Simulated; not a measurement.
# 12 HCl in a periodic box: molecular dynamics

The plan is to see how the packed molecules move, order and perhaps react. The start is relaxed first. Runs: 300 steps of 0.5 fs under a Langevin thermostat at 700 K; 400 steps of 0.75 fs under a Langevin thermostat at 700 K. The molecules were packed at random to 1.187 g/cm³.

Method: DFT PBEsol, plane waves, PAW, scalar-relativistic, no spin polarisation.

**1. The starting structure**

The cell holds 24 atoms (Cl12H12): a = 8.490 Å, b = 8.490 Å, c = 8.490 Å, α = 90.00°, β = 90.00°, γ = 90.00°.

The coordinates stand in the first input below.

**2. Relaxing the start**

input.yaml reads:

```yaml
crystal:
  lattice:
    - [8.490185, 0.0, 0.0]
    - [0.0, 8.490185, 0.0]
    - [0.0, 0.0, 8.490185]
  atoms:
    - { symbol: Cl, position: [0.291788, 0.3617903, 0.3076873] }
    - { symbol: H, position: [0.4143979, 0.4494683, 0.3048821] }
    - { symbol: Cl, position: [0.126299, 0.7678975, 0.1796514] }
    - { symbol: H, position: [0.144818, 0.74451, 0.0318727] }
    - { symbol: Cl, position: [0.6535425, 0.3041251, 0.3970301] }
    - { symbol: H, position: [0.7816104, 0.2804239, 0.4729601] }
    - { symbol: Cl, position: [0.9006367, 0.565812, 0.85739] }
    - { symbol: H, position: [0.8790798, 0.4336582, 0.788114] }
    - { symbol: Cl, position: [0.4809007, 0.8346315, 0.8923817] }
    - { symbol: H, position: [0.3941412, 0.7750426, 0.7844445] }
    - { symbol: Cl, position: [0.0491845, 0.9234811, 0.706851] }
    - { symbol: H, position: [0.0086457, 0.9745201, 0.5709094] }
    - { symbol: Cl, position: [0.2464703, 0.3784705, 0.86729] }
    - { symbol: H, position: [0.1246381, 0.2949544, 0.8974642] }
    - { symbol: Cl, position: [0.5494496, 0.7831046, 0.3860133] }
    - { symbol: H, position: [0.4083247, 0.8265556, 0.4164154] }
    - { symbol: Cl, position: [0.607908, 0.3844356, 1.0370708] }
    - { symbol: H, position: [0.6594029, 0.4080539, 0.8973606] }
    - { symbol: Cl, position: [0.4513765, 0.0892224, 0.6036207] }
    - { symbol: H, position: [0.5890893, 0.0670452, 0.5464206] }
    - { symbol: Cl, position: [0.910079, 0.1411586, 0.1295053] }
    - { symbol: H, position: [0.919638, 0.1349748, -0.020824] }
    - { symbol: Cl, position: [0.2642617, 0.6317766, 0.5673556] }
    - { symbol: H, position: [0.3265143, 0.7643362, 0.6031472] }
basis:
  ecutwfc: 420.0
kpoints:
  mp_grid: { grid: [1, 1, 1] }
hamiltonian:
  xc: pbesol
scf:
  occupations: { method: fermi_dirac, width: 0.02 }
  lower_state_search: "off"
relax:
  f_tol: 0.3
  max_steps: 15
  adjacent_minimum: "off"
```

The run is started by

```console
dft run input.yaml --threads 1 --pin off --max-ram 3072MiB --backend cpu --events-out ev --progress --plain --runs-dir out
```

Standard output (excerpt; [...] marks lines left out):

```text
Warning: RAYON_NUM_THREADS=1 ignored (pool sized by the plan → 1); use --threads N
[...]
Pseudopotentials: kind: paw
Pseudopotential: Cl, paw, valence charge 7, recommended cutoff 420 eV (normal), Cl.paw
Pseudopotential: H, paw, valence charge 1, recommended cutoff 420 eV (normal), H.paw
Functional definition: PBEsol
[...]
Crystal: 24 atoms, lattice volume = 612.000 Å³
Basis set: ecut = 420 eV, 11981 PW (Γ), exchange–correlation on 120×120×120 points (8 copies of the dense FFT grid, shifted against one another)
Bands: 72, of which v1, the nominal top of the filled ones, is band 48 counted from 1 (47 counted from 0)
Symmetry: 1 space group operations
Space group: P1 (ITA 1), of the structure as read, at distance tolerance 8.5e-5 Å
k-points: 1
[...]
SCF iter   1: F=—  HF=-12925.948804 eV  |F-HF|=—  |Δ(HF+E_count)|=         —  Δρ=3.06e-3  dr2=6.73e-2  ethr=1.77e-3  ⟨swp⟩=6.0  Hψ=319  notcnv=0  defer=11
[...]
relax step   1: F+E_penalty+E_count = -12925.94324709 eV  Δ(F+E_penalty+E_count) = +0.000e0 eV  max|allowed force component| = 9.024e-1 eV/Å  Δτ_max = 0.0000 Å  (6 SCF iters, dr2 threshold 1.00e-4 eV, accepted)
[...]
relax step   4: F+E_penalty+E_count = -12927.41884718 eV  Δ(F+E_penalty+E_count) = -3.619e-1 eV  max|allowed force component| = 1.367e0 eV/Å  Δτ_max = 0.1951 Å  (8 SCF iters, accepted)
[...]
relax step   5: F+E_penalty+E_count = -12927.77910792 eV  Δ(F+E_penalty+E_count) = -3.603e-1 eV  max|allowed force component| = 9.605e-1 eV/Å  Δτ_max = 0.1940 Å  (6 SCF iters, dr2 threshold 1.00e-4 eV, accepted)
[...]
```

**3. More of the same log: start relaxed**

The log, continued:

```text
relax step   6: F+E_penalty+E_count = -12927.99324007 eV  Δ(F+E_penalty+E_count) = -2.141e-1 eV  max|allowed force component| = 6.963e-1 eV/Å  Δτ_max = 0.1949 Å  (6 SCF iters, dr2 threshold 1.00e-4 eV, accepted)
preconditioner: auto → Resta (q_TF=auto, 2.004 Å⁻¹)  ε∞=2.3  [insulator: Δε(μ)=4.799 eV  Ē_g=12.809 eV  σ=0.020 eV  W_gap=1.00  n_scr=80 (ndim 8)  ℏωp=14.7 eV  f_vac=0.256  D(μ)=0.00/eV (n_scr^D=0)  ε∞_Penn≈2.3]
relax step   7: F+E_penalty+E_count = -12928.16176665 eV  Δ(F+E_penalty+E_count) = -1.685e-1 eV  max|allowed force component| = 5.341e-1 eV/Å  Δτ_max = 0.1948 Å  (6 SCF iters, dr2 threshold 1.00e-4 eV, accepted)
preconditioner: auto → Resta (q_TF=auto, 2.004 Å⁻¹)  ε∞=2.3  [insulator: Δε(μ)=4.892 eV  Ē_g=12.808 eV  σ=0.020 eV  W_gap=1.00  n_scr=80 (ndim 8)  ℏωp=14.7 eV  f_vac=0.256  D(μ)=0.00/eV (n_scr^D=0)  ε∞_Penn≈2.3]
relax step   8: F+E_penalty+E_count = -12928.29989178 eV  Δ(F+E_penalty+E_count) = -1.381e-1 eV  max|allowed force component| = 8.134e-1 eV/Å  Δτ_max = 0.1918 Å  (6 SCF iters, dr2 threshold 1.00e-4 eV, accepted)
preconditioner: auto → Resta (q_TF=auto, 2.004 Å⁻¹)  ε∞=2.3  [insulator: Δε(μ)=5.025 eV  Ē_g=12.812 eV  σ=0.020 eV  W_gap=1.00  n_scr=80 (ndim 8)  ℏωp=14.7 eV  f_vac=0.255  D(μ)=0.00/eV (n_scr^D=0)  ε∞_Penn≈2.3]
relax step   9: F+E_penalty+E_count = -12928.41596388 eV  Δ(F+E_penalty+E_count) = -1.161e-1 eV  max|allowed force component| = 6.515e-1 eV/Å  Δτ_max = 0.1959 Å  (6 SCF iters, dr2 threshold 1.00e-4 eV, accepted)
preconditioner: auto → Resta (q_TF=auto, 2.004 Å⁻¹)  ε∞=2.3  [insulator: Δε(μ)=5.110 eV  Ē_g=12.846 eV  σ=0.020 eV  W_gap=1.00  n_scr=80 (ndim 8)  ℏωp=14.7 eV  f_vac=0.253  D(μ)=0.00/eV (n_scr^D=0)  ε∞_Penn≈2.3]
relax step  10: F+E_penalty+E_count = -12928.53596555 eV  Δ(F+E_penalty+E_count) = -1.200e-1 eV  max|allowed force component| = 3.994e-1 eV/Å  Δτ_max = 0.2000 Å  (6 SCF iters, dr2 threshold 1.00e-4 eV, accepted)
preconditioner: auto → Resta (q_TF=auto, 2.004 Å⁻¹)  ε∞=2.3  [insulator: Δε(μ)=5.099 eV  Ē_g=12.854 eV  σ=0.020 eV  W_gap=1.00  n_scr=80 (ndim 8)  ℏωp=14.7 eV  f_vac=0.256  D(μ)=0.00/eV (n_scr^D=0)  ε∞_Penn≈2.3]
relax step  11: F+E_penalty+E_count = -12928.62665635 eV  Δ(F+E_penalty+E_count) = -9.069e-2 eV  max|allowed force component| = 7.039e-1 eV/Å  Δτ_max = 0.1930 Å  (8 SCF iters, accepted)
preconditioner: auto → Resta (q_TF=auto, 2.004 Å⁻¹)  ε∞=2.3  [insulator: Δε(μ)=5.097 eV  Ē_g=12.870 eV  σ=0.020 eV  W_gap=1.00  n_scr=80 (ndim 8)  ℏωp=14.7 eV  f_vac=0.255  D(μ)=0.00/eV (n_scr^D=0)  ε∞_Penn≈2.3]
relax step  12: F+E_penalty+E_count = -12928.73406971 eV  Δ(F+E_penalty+E_count) = -1.074e-1 eV  max|allowed force component| = 5.124e-1 eV/Å  Δτ_max = 0.2000 Å  (6 SCF iters, dr2 threshold 1.00e-4 eV, accepted)
preconditioner: auto → Resta (q_TF=auto, 2.004 Å⁻¹)  ε∞=2.3  [insulator: Δε(μ)=5.128 eV  Ē_g=12.891 eV  σ=0.020 eV  W_gap=1.00  n_scr=80 (ndim 8)  ℏωp=14.7 eV  f_vac=0.255  D(μ)=0.00/eV (n_scr^D=0)  ε∞_Penn≈2.3]
relax step  13: F+E_penalty+E_count = -12928.81687639 eV  Δ(F+E_penalty+E_count) = -8.281e-2 eV  max|allowed force component| = 5.407e-1 eV/Å  Δτ_max = 0.1949 Å  (5 SCF iters, dr2 threshold 1.00e-4 eV, accepted)
preconditioner: auto → Resta (q_TF=auto, 2.004 Å⁻¹)  ε∞=2.3  [insulator: Δε(μ)=5.177 eV  Ē_g=12.911 eV  σ=0.020 eV  W_gap=1.00  n_scr=80 (ndim 8)  ℏωp=14.7 eV  f_vac=0.258  D(μ)=0.00/eV (n_scr^D=0)  ε∞_Penn≈2.3]
relax step  14: F+E_penalty+E_count = -12928.89844935 eV  Δ(F+E_penalty+E_count) = -8.157e-2 eV  max|allowed force component| = 2.649e-1 eV/Å  Δτ_max = 0.1956 Å  (5 SCF iters, dr2 threshold 1.00e-4 eV, accepted)
preconditioner: auto → Resta (q_TF=auto, 2.004 Å⁻¹)  ε∞=2.3  [insulator: Δε(μ)=5.176 eV  Ē_g=12.912 eV  σ=0.020 eV  W_gap=1.00  n_scr=80 (ndim 8)  ℏωp=14.7 eV  f_vac=0.256  D(μ)=0.00/eV (n_scr^D=0)  ε∞_Penn≈2.3]
relax step  15: F+E_penalty+E_count = -12928.89845295 eV  Δ(F+E_penalty+E_count) = -3.593e-6 eV  max|allowed force component| = 2.645e-1 eV/Å  Δτ_max = 0.0000 Å  (4 SCF iters, accepted)
Free energy (F): -12928.898453 eV
Harris-Foulkes:  -12928.898453 eV  (|F-HF|=1.41e-8)
Internal energy: -12928.898453 eV  (E = F + TS)
E sigma→0 (E₀):  -12928.898453 eV
Fermi energy:    -0.083271 eV
--- Per-component energies (eV) ---
  E_band       = -751.489738
  E_kinetic    = 2070.377740
  E_local      = -4807.400729  (includes V_loc(G=0)·N_el)
  E_nonlocal   = 366.864145
  E_hartree    = 1583.571681
  E_xc         = -1362.924110
  E_vxc        = -1574.084747  (∫ρ·V_xc dr)
  E_paw        = -7707.091906  (= ΣΔE_a)
  E_vpaw       = 25.622274  (= ΣTr[D̂ρ^β])
[...]
  E_aug_tail   = -0.011278  (compensation charges beyond the density's cutoff)
  E_ewald      = -3073.225182
  E_core_change = 0.941185  (= ΣΔE_core)
  E_smearing   = -0.000000  (= −TS)
  E_closure    = -0.000000  (closes the sum)
  Σ components = -12928.898453   (vs F -12928.898453, Δ=0.00e0)
--- Forces (eV/Å), atoms counted from 1 ---
  atom   1  Cl     0.00562343     0.01898805    -0.01845617
  atom   2  H      0.01989098    -0.02035712    -0.00938030
  atom   3  Cl     0.03016696     0.00485650    -0.03025451
  atom   4  H     -0.06013425    -0.01368162     0.01345059
  atom   5  Cl     0.07793526     0.19459919     0.23834451
  atom   6  H     -0.08226498    -0.26452446    -0.20443520
  atom   7  Cl    -0.00244650     0.03136872    -0.00615304
  atom   8  H      0.02513892    -0.07982018    -0.06688793
  atom   9  Cl     0.00350640    -0.03457623    -0.07161039
  atom  10  H      0.01450352     0.03154507     0.06701611
  atom  11  Cl    -0.26084400    -0.03365537    -0.20044645
  atom  12  H      0.22563666     0.06232661     0.25926762
  atom  13  Cl    -0.05893133     0.08191506    -0.02769753
  atom  14  H     -0.03721989    -0.02465600     0.03930364
  atom  15  Cl     0.06855902     0.01913569    -0.01849654
  atom  16  H     -0.01797587    -0.00496359     0.02716697
  atom  17  Cl     0.08126478     0.04888880    -0.07210793
  atom  18  H     -0.10631804    -0.09916385     0.07766825
  atom  19  Cl    -0.07470430    -0.03460322     0.03377433
  atom  20  H      0.05866571     0.05572147     0.00365869
  atom  21  Cl     0.02591889     0.03927639     0.01004886
  atom  22  H      0.02688803    -0.03133746    -0.05149164
  atom  23  Cl     0.01553377    -0.03438428    -0.00978294
  atom  24  H      0.02160283     0.08709624     0.01749065
  max |Σ_I F_I| component: 1.03e-5 eV/Å
--- Relaxed structure (15 steps of the walk, 15 accepted, 0 SCFs on fresh bases) ---
  F+E_penalty+E_count = -12928.89845295 eV   max|allowed force component| = 2.645e-1 eV/Å
  atoms:
    - { symbol: Cl, position: [0.30352871921459884, 0.3727017618656016, 0.3121965900720578] }
    - { symbol: H, position: [0.40350703183558234, 0.40023234192738055, 0.19814065238879425] }
    - { symbol: Cl, position: [0.08450505908142453, 0.7361974163068, 0.1460157973743363] }
    - { symbol: H, position: [0.22253420561016143, 0.743769194689816, 0.07581631739589385] }
    - { symbol: Cl, position: [0.742566923136494, 0.23255222763136876, 0.4699979662714375] }
    - { symbol: H, position: [0.7699945458193809, 0.34561768928413117, 0.5774810972969963] }
    - { symbol: Cl, position: [0.8070943539428101, 0.5313914573282496, 0.7420800473684889] }
    - { symbol: H, position: [0.9530650356580039, 0.4890606178989227, 0.7927395994765358] }
    - { symbol: Cl, position: [0.4482042379487637, 0.7608175691985866, 0.9524029549348307] }
    - { symbol: H, position: [0.39792669938360253, 0.7230518379751796, 0.8097967641435245] }
    - { symbol: Cl, position: [-0.008308447664269303, 0.9542396489456303, 0.712358181250637] }
    - { symbol: H, position: [-0.11732092731669817, 0.968945453196959, 0.6035880119986325] }
    - { symbol: Cl, position: [0.16094248759733246, 0.4024683624906858, 0.8427208039701453] }
    - { symbol: H, position: [0.09470607835750036, 0.3033335600031002, 0.9464984959024755] }
    - { symbol: Cl, position: [0.6510583496577597, 0.817779939185791, 0.3349380345100301] }
    - { symbol: H, position: [0.5327551397660177, 0.7532690418821926, 0.41081652010480196] }
    - { symbol: Cl, position: [0.5766356867453037, 0.32629342448805215, 1.0110594208923498] }
    - { symbol: H, position: [0.6626852796909999, 0.42965545848594855, 0.9330823807299415] }
    - { symbol: Cl, position: [0.39109058838646216, 0.09655856883692142, 0.6267882245237049] }
    - { symbol: H, position: [0.5233028712145344, 0.1300300413177588, 0.5514886515478175] }
    - { symbol: Cl, position: [0.9697224671250501, 0.15242159418150134, 0.07855277565897217] }
    - { symbol: H, position: [0.9360918035779253, 0.06833121295361504, -0.04647466955208757] }
    - { symbol: Cl, position: [0.32903622941793903, 0.7122389594448324, 0.5636569841268525] }
    - { symbol: H, position: [0.3468723818133197, 0.8684916204809746, 0.5792723976128306] }
```

It took 41 s on 1 thread of Intel Xeon Platinum 8259CL at 2.50GHz (Skylake/Cascade Lake), shared host; peak memory 0.53 GiB.

Relaxation path:

| step | energy from step 1 (eV/cell) | largest force component (eV/Å) |
| --- | --- | --- |
| 1 | 0.0000 | 0.9024 |
| 2 | -0.6312 | 0.3550 |
| 3 | -1.1137 | 0.5166 |
| 4 | -1.4756 | 1.3671 |
| 5 | -1.8359 | 0.9605 |
| 6 | -2.0500 | 0.6963 |
| 7 | -2.2185 | 0.5341 |
| 8 | -2.3566 | 0.8134 |
| 9 | -2.4727 | 0.6515 |
| 10 | -2.5927 | 0.3994 |
| 11 | -2.6834 | 0.7039 |
| 12 | -2.7908 | 0.5124 |
| 13 | -2.8736 | 0.5407 |
| 14 | -2.9552 | 0.2649 |
| 15 | -2.9552 | 0.2645 |

Step 1 is the start. Step 15 solves the same geometry again.

The atom that moved most is Cl7, by 1.29 Å.

**4. Run 1**

300 steps of 0.5 fs under a Langevin thermostat at 700 K, from the relaxed start.

input.yaml reads:

```yaml
crystal:
  lattice:
    - [8.490185, 0.0, 0.0]
    - [0.0, 8.490185, 0.0]
    - [0.0, 0.0, 8.490185]
  atoms:
    - { symbol: Cl, position: [0.30352872, 0.37270176, 0.31219659] }
    - { symbol: H, position: [0.40350703, 0.40023234, 0.19814065] }
    - { symbol: Cl, position: [0.08450506, 0.73619742, 0.1460158] }
    - { symbol: H, position: [0.22253421, 0.74376919, 0.07581632] }
    - { symbol: Cl, position: [0.74256692, 0.23255223, 0.46999797] }
    - { symbol: H, position: [0.76999455, 0.34561769, 0.5774811] }
    - { symbol: Cl, position: [0.80709435, 0.53139146, 0.74208005] }
    - { symbol: H, position: [0.95306504, 0.48906062, 0.7927396] }
    - { symbol: Cl, position: [0.44820424, 0.76081757, 0.95240295] }
    - { symbol: H, position: [0.3979267, 0.72305184, 0.80979676] }
    - { symbol: Cl, position: [-0.00830845, 0.95423965, 0.71235818] }
    - { symbol: H, position: [-0.11732093, 0.96894545, 0.60358801] }
    - { symbol: Cl, position: [0.16094249, 0.40246836, 0.8427208] }
    - { symbol: H, position: [0.09470608, 0.30333356, 0.9464985] }
    - { symbol: Cl, position: [0.65105835, 0.81777994, 0.33493803] }
    - { symbol: H, position: [0.53275514, 0.75326904, 0.41081652] }
    - { symbol: Cl, position: [0.57663569, 0.32629342, 1.01105942] }
    - { symbol: H, position: [0.66268528, 0.42965546, 0.93308238] }
    - { symbol: Cl, position: [0.39109059, 0.09655857, 0.62678822] }
    - { symbol: H, position: [0.52330287, 0.13003004, 0.55148865] }
    - { symbol: Cl, position: [0.96972247, 0.15242159, 0.07855278] }
    - { symbol: H, position: [0.9360918, 0.06833121, -0.04647467] }
    - { symbol: Cl, position: [0.32903623, 0.71223896, 0.56365698] }
    - { symbol: H, position: [0.34687238, 0.86849162, 0.5792724] }
basis:
  ecutwfc: 420.0
kpoints:
  mp_grid: { grid: [1, 1, 1] }
hamiltonian:
  xc: pbesol
scf:
  occupations: { method: fermi_dirac, width: 0.02 }
  lower_state_search: "off"
md:
  timestep: 0.5
  n_steps: 300
  ensemble: nvt_langevin
  temperature: 700.0
  initial_velocities: maxwell_boltzmann
  seed: 675506
  friction: 0.02
```

The run is started by

```console
dft run input.yaml --threads 1 --pin off --max-ram 3072MiB --backend cpu --events-out ev --progress --plain --runs-dir out
```

Standard output (excerpt; [...] marks lines left out):

```text
Warning: md: disabling space-group detection — thermal motion breaks the input geometry's symmetry, so no spatial operation reduces the k-mesh or symmetrises the density; time reversal is kept, so that k and −k are solved as one point where they differ and the mesh holds both, and exact [...]
Warning: RAYON_NUM_THREADS=1 ignored (pool sized by the plan → 1); use --threads N
[...]
[... 3 set-up lines as earlier in the session ...]
[...]
md step     4: t =     2.00 fs  T =   636.4 K  F+E_penalty+E_count = -12928.77139605 eV  E_kin = 1.974148 eV  (6 SCF iters)
[...]
md step     6: t =     3.00 fs  T =   589.5 K  F+E_penalty+E_count = -12928.68552901 eV  E_kin = 1.828718 eV  (5 SCF iters)
[...]
md step     8: t =     4.00 fs  T =   565.8 K  F+E_penalty+E_count = -12928.68156376 eV  E_kin = 1.755234 eV  (5 SCF iters)
md step     9: t =     4.50 fs  T =   591.0 K  F+E_penalty+E_count = -12928.69107692 eV  E_kin = 1.833327 eV  (5 SCF iters)
md step    10: t =     5.00 fs  T =   605.9 K  F+E_penalty+E_count = -12928.69435297 eV  E_kin = 1.879777 eV  (7 SCF iters)
```

**5. The output, continued: dynamics from the start**

Output, continued (excerpt; [...] marks lines left out):

```text
md step    11: t =     5.50 fs  T =   560.2 K  F+E_penalty+E_count = -12928.68990322 eV  E_kin = 1.737800 eV  (5 SCF iters)
[...]
md step    27: t =    13.50 fs  T =   422.7 K  F+E_penalty+E_count = -12928.28665847 eV  E_kin = 1.311443 eV  (5 SCF iters)
[...]
md step    43: t =    21.50 fs  T =   399.8 K  F+E_penalty+E_count = -12927.86566530 eV  E_kin = 1.240357 eV  (5 SCF iters)
[...]
  atom   3  Cl     0.74399730    -0.90935584     1.84537509
  atom   4  H     -0.80168260     0.79051479    -1.87904520
  atom   5  Cl    -0.29686315     0.79603217     2.34577075
  atom   6  H      0.37060300    -0.38244982    -2.11961350
  atom   7  Cl     0.05345805    -1.23484252     0.07325933
  atom   8  H     -1.38471609     1.22694737    -0.53453964
[...]
--- MD trajectory: 300 steps, t = 0.0 → 150.0 fs ---
  final state: T = 695.4 K   F+E_penalty+E_count = -12927.11631374 eV   E_kin = 2.157374 eV
```

Wall time 14 min (1 thread of Intel Xeon Platinum 8259CL at 2.50GHz (Skylake/Cascade Lake), shared host); peak memory 0.58 GiB.

**6. The trajectory**

One step in 16; energies are changes from step 0; msd is the mean square displacement from the start, the centre of mass held:

| time (fs) | T (K) | potential energy change (meV/atom) | msd H (Å²) | msd Cl (Å²) |
| --- | --- | --- | --- | --- |
| 0.0 | 671 | 0.0 | 0.000 | 0.000 |
| 8.0 | 499 | 16.5 | 0.068 | 0.003 |
| 16.0 | 409 | 33.6 | 0.187 | 0.010 |
| 24.0 | 507 | 37.1 | 0.291 | 0.019 |
| 32.0 | 612 | 43.6 | 0.425 | 0.031 |
| 40.0 | 587 | 49.4 | 0.553 | 0.045 |
| 48.0 | 690 | 45.6 | 0.683 | 0.059 |
| 56.0 | 610 | 49.1 | 0.868 | 0.075 |
| 64.0 | 672 | 45.5 | 0.989 | 0.089 |
| 72.0 | 459 | 44.6 | 1.231 | 0.101 |
| 80.0 | 529 | 41.1 | 1.416 | 0.116 |
| 88.0 | 582 | 44.2 | 1.573 | 0.125 |
| 96.0 | 553 | 49.7 | 1.868 | 0.139 |
| 104.0 | 588 | 59.1 | 2.048 | 0.155 |
| 112.0 | 746 | 46.2 | 2.136 | 0.172 |
| 120.0 | 717 | 50.5 | 2.352 | 0.195 |
| 128.0 | 766 | 49.6 | 2.426 | 0.222 |
| 136.0 | 703 | 61.2 | 2.484 | 0.255 |
| 144.0 | 802 | 62.6 | 2.606 | 0.284 |
| 150.0 | 695 | 74.3 | 2.811 | 0.304 |

time (fs), T (K) and a bar:
```
      0.0        671 #####################
      6.5        555 ###########
     13.0        437 #
     19.5        427 
     26.0        519 ########
     32.5        634 ##################
     39.0        552 ###########
     45.5        626 #################
     52.0        744 ###########################
     58.5        638 ##################
     65.0        710 ########################
     71.5        482 #####
     78.5        526 ########
     85.0        523 ########
     91.5        526 ########
     98.0        541 ##########
    104.5        618 ################
    111.0        742 ###########################
    117.5        690 ######################
    124.0        735 ##########################
    130.5        712 ########################
    137.0        665 ####################
    143.5        779 ##############################
    150.0        695 #######################
```

Pair distribution over the second half of the run:

| r (Å) | g Cl–Cl | g Cl–H | g H–H |
| --- | --- | --- | --- |
| 0.68 | 0.00 | 0.00 | 0.00 |
| 0.84 | 0.00 | 0.00 | 0.00 |
| 1.00 | 0.00 | 0.00 | 0.00 |
| 1.16 | 0.00 | 1.99 | 0.00 |
| 1.32 | 0.00 | 10.14 | 0.00 |
| 1.48 | 0.00 | 2.28 | 0.00 |
| 1.64 | 0.00 | 0.07 | 0.00 |
| 1.80 | 0.00 | 0.52 | 0.00 |
| 1.96 | 0.00 | 1.32 | 0.25 |
| 2.12 | 0.00 | 1.25 | 0.43 |
| 2.28 | 0.00 | 0.62 | 0.99 |
| 2.44 | 0.00 | 0.22 | 1.33 |
| 2.60 | 0.00 | 0.23 | 1.41 |
| 2.76 | 0.00 | 0.34 | 1.15 |
| 2.92 | 0.00 | 0.31 | 0.74 |
| 3.08 | 0.32 | 0.48 | 0.72 |
| 3.24 | 1.49 | 0.79 | 0.77 |
| 3.40 | 2.01 | 0.97 | 0.47 |
| 3.56 | 1.69 | 0.98 | 0.43 |
| 3.72 | 1.64 | 0.99 | 0.67 |
| 3.88 | 2.14 | 1.08 | 0.93 |
| 4.04 | 1.70 | 1.17 | 1.13 |
| 4.20 | 1.23 | 1.17 | 1.29 |

First peaks of g(r) (not always the tallest), and, where a minimum follows, the mean number of second-named atoms round a first-named one up to the next minimum:

| pair | peak (Å) | height | minimum (Å) | neighbours |
| --- | --- | --- | --- | --- |
| Cl–Cl | 3.40 | 2.0 | - | - |
| Cl–H | 1.32 | 10.1 | 1.64 | 1.0 |
| H–H | 2.60 | 1.4 | 3.00 | 1.5 |

[end of part 1 of 2]
